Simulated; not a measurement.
# GeH7PSi: atomisation energy from a Python script

The task is an atomisation energy, for GeH7PSi.

Computed with an electronic-structure code through its Python package. Level of theory: r2SCAN0/def2-SVPD.

## Step 1: The structure

Bond lengths: P1–Si2 2.207 Å, Si2–Ge3 2.313 Å, P1–H4 1.453 Å, P1–H5 1.453 Å, Si2–H6 1.470 Å, Si2–H7 1.470 Å, Ge3–H8 1.550 Å, Ge3–H9 1.550 Å, Ge3–H10 1.550 Å. Angles (14 of 15 angles, heavy atoms first): P1–Si2–Ge3 109.3°, P1–Si2–H6 109.4°, P1–Si2–H7 109.5°, Ge3–Si2–H6 109.4°, Ge3–Si2–H7 109.5°, Si2–P1–H4 93.7°, Si2–P1–H5 93.6°, Si2–Ge3–H8 109.5°, Si2–Ge3–H9 109.3°, Si2–Ge3–H10 109.3°, H6–Si2–H7 109.6°, H4–P1–H5 94.5°, H8–Ge3–H9 109.6°, H8–Ge3–H10 109.6°.

No structure file is read: the coordinates are typed or built in the script.

## Step 2: The code

Input file tae_geh7psi.py:

```python
"""Energy to split GeH7PSi into its atoms."""

from collections import Counter

import dft as az
from ase import Atoms

config = {
    "basis": "def2-SVPD",
    "xc": "r2scan0",
}


def energy_of(molecule, charge=0, unpaired=0):
    calc = (
        molecule.calculation()
        .basis(gaussian=config["basis"])
        .functional(config["xc"])
    )
    if charge:
        calc = calc.charge(charge)
    if unpaired:
        calc = calc.spin("collinear", total=unpaired)
    return calc.run(threads=1).report["free_energy_ev"]

atoms = Atoms(["P", "Si", "Ge", "H", "H", "H", "H", "H", "H", "H"], positions=[
    [1.9762, 0.6741, 0.4559],
    [0.3892, -0.7105, -0.2037],
    [-1.6738, 0.1649, 0.3674],
    [3.0055, 0.0191, -0.3325],
    [1.665, 1.6627, -0.5619],
    [0.462, -0.8793, -1.6625],
    [0.5696, -2.0135, 0.4532],
    [-2.7919, -0.802, -0.0989],
    [-1.8542, 1.5412, -0.3223],
    [-1.7475, 0.3432, 1.9053],
])
geh7psi = az.Crystal.molecule_from_ase(atoms)

# Hund ground states
unpaired = {"P": 3, "Si": 2, "Ge": 2, "H": 1}
counts = Counter(site.symbol for site in geh7psi.cartesian_sites)
atom_energy = {s: energy_of(az.Crystal.molecule().atom(s, (0, 0, 0)), 0, unpaired[s]) for s in counts}
whole = energy_of(geh7psi, 0, 0)
for s, e in atom_energy.items():
    print(f"{s:2s} x{counts[s]}  {e:14.5f} eV")
print(f"GeH7PSi: {whole:.5f} eV")
split = sum(counts[s] * e for s, e in atom_energy.items()) - whole
print(f"atomisation energy (no zero-point term): {96.485332 * split:.1f} kJ/mol, {split / sum(counts.values()):.3f} eV an atom")
```

## Step 3: What the engine is handed

The package turns the script's settings into the engine's input (first run):

```yaml
crystal:
  periodic: [false, false, false]
  atoms:
    - { symbol: P, position_ang: [0.0, 0.0, 0.0] }
basis:
  gaussian:
    orbitals: def2-SVPD
hamiltonian:
  xc: r2scan0
magnetization:
  spin_polarized: true
  initial_magnetization: 3.0
```

## Step 4: The run

Started as:

```
python tae_geh7psi.py
```

Output:

```text
P  x1     -9282.51841 eV
Si x1     -7870.73857 eV
Ge x1    -56508.01657 eV
H  x7       -13.58464 eV
GeH7PSi: -73783.88481 eV
atomisation energy (no zero-point term): 2655.2 kJ/mol, 2.752 eV an atom
```

Wall time 15 s (1 thread of Arm Neoverse V1, shared host); peak memory 0.4 GiB.

## Step 5: What changed from run to run

The engine's inputs for some of the other runs:

Run 2, against run 1:

```diff
@@ -4 +4 @@
-    - { symbol: P, position_ang: [0.0, 0.0, 0.0] }
+    - { symbol: Si, position_ang: [0.0, 0.0, 0.0] }
@@ -12 +12 @@
-  initial_magnetization: 3.0
+  initial_magnetization: 2.0
```

Run 4, against run 1:

```diff
@@ -4 +4 @@
-    - { symbol: P, position_ang: [0.0, 0.0, 0.0] }
+    - { symbol: H, position_ang: [0.0, 0.0, 0.0] }
@@ -12 +12 @@
-  initial_magnetization: 3.0
+  initial_magnetization: 1.0
```

Run 5, against run 1:

```diff
@@ -4 +4,10 @@
-    - { symbol: P, position_ang: [0.0, 0.0, 0.0] }
+    - { symbol: P, position_ang: [1.9762, 0.6741, 0.4559] }
+    - { symbol: Si, position_ang: [0.3892, -0.7105, -0.2037] }
+    - { symbol: Ge, position_ang: [-1.6738, 0.1649, 0.3674] }
+    - { symbol: H, position_ang: [3.0055, 0.0191, -0.3325] }
+    - { symbol: H, position_ang: [1.665, 1.6627, -0.5619] }
+    - { symbol: H, position_ang: [0.462, -0.8793, -1.6625] }
+    - { symbol: H, position_ang: [0.5696, -2.0135, 0.4532] }
+    - { symbol: H, position_ang: [-2.7919, -0.802, -0.0989] }
+    - { symbol: H, position_ang: [-1.8542, 1.5412, -0.3223] }
+    - { symbol: H, position_ang: [-1.7475, 0.3432, 1.9053] }
@@ -10,3 +18,0 @@
-magnetization:
-  spin_polarized: true
-  initial_magnetization: 3.0
```

## Step 6: The engine's runs

The 5 runs, in the order started:

| run | system | unpaired or total moment | energy (eV) | <S²> | SCF cycles | CPU time (s) |
| --- | --- | --- | --- | --- | --- | --- |
| 1 | P | 3 | -9282.5184 | 3.75 | 11 | 0.7 |
| 2 | Si | 2 | -7870.7386 | 2.01 | 12 | 0.76 |
| 3 | Ge | 2 | -56508.0166 | 2.01 | 13 | 1.5 |
| 4 | H | 1 | -13.5846 | 0.75 | 7 | 0.29 |
| 5 | GeH7PSi | not set | -73783.8848 | 0.00 | 16 | 11 |

Totals carry meaning only in balanced differences at one level of theory.

## Step 7: Summary of results

```
                         quantity          value
atomisation energy, no zero point  2655.2 kJ/mol
                    runs compared              5
```

What this shows: Zero-point motion and spin-orbit terms of the atoms are left out, and both would lower it. 2655.2 kJ/mol from the electronic energies, without the zero-point term. The geometry is a force-field or estimated start, not a minimum of this method, and the basis set is short of its limit. All parts are taken at fixed geometry, without zero-point energy.
